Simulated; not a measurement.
# BiF3: the cost of one run

Computed with an electronic-structure code (DFT PBE, scalar-relativistic, plane waves, PAW, unless a step's input says otherwise).

4 further runs of the same task are left out: 2 that didn't finish, 2 set aside as unsound or not needed.

**1. The starting structure**

The structure is cubic, space group Fm-3m (No. 225). The conventional cell has a = 5.786 Å, b = 5.786 Å, c = 5.786 Å, α = 90.00°, β = 90.00°, γ = 90.00°. Bi (site symmetry m-3m) is surrounded by 8 F at 2.51 Å. F (site symmetry m-3m) has 8 F at 2.51 Å as nearest neighbours. F (site symmetry -43m) is surrounded by 4 Bi at 2.51 Å and 4 F at 2.51 Å.

Structure file:

```cif
data_structure
_symmetry_space_group_name_H-M 'P 1'
_symmetry_Int_Tables_number 1
_cell_length_a 4.0914
_cell_length_b 4.0914
_cell_length_c 4.0914
_cell_angle_alpha 60.000
_cell_angle_beta 60.000
_cell_angle_gamma 60.000
_cell_volume 48.43
loop_
_atom_site_label
_atom_site_type_symbol
_atom_site_fract_x
_atom_site_fract_y
_atom_site_fract_z
_atom_site_occupancy
Bi1 Bi 0.00000 0.00000 0.00000 1
F1 F 0.50000 0.50000 0.50000 1
F2 F 0.25000 0.25000 0.25000 1
F3 F 0.75000 0.75000 0.75000 1
```

It is the result of an earlier relaxation at this level (volume 12.11 Å³/atom; gap on the mesh: 4.04 eV).

**2. Band edges and mean potential of the bulk**

Contents of input.yaml:

```yaml
crystal:
  lattice:
    - [0.0, 2.8930880261, 2.8930880261]
    - [2.8930880261, 0.0, 2.8930880261]
    - [2.8930880261, 2.8930880261, 0.0]
  atoms:
    - { symbol: Bi, position: [0.0, 0.0, 0.0] }
    - { symbol: F, position: [0.5, 0.5, 0.5] }
    - { symbol: F, position: [0.25, 0.25, 0.25] }
    - { symbol: F, position: [0.75, 0.75, 0.75] }
basis:
  ecutwfc: 420
kpoints:
  mp_grid: { grid: [8, 8, 8] }
  band_path: { path: [VBM, CBM], npoints: 2 }
hamiltonian:
  xc: pbe
scf:
  occupations: { method: gaussian, width: 0.02 }
output:
  forces: true
  stress: true
  eigenvalues: true
```

Launch:

```sh
$ dft run input.yaml --threads 2 --pin off --max-ram 5632MiB --backend cpu --events-out ev --progress --plain --runs-dir out
```

**Question.** How long does this run take on 2 threads of Arm Neoverse V1, shared host, and how much memory does it need?

About 2.5 s, with a peak of 0.31 GiB.
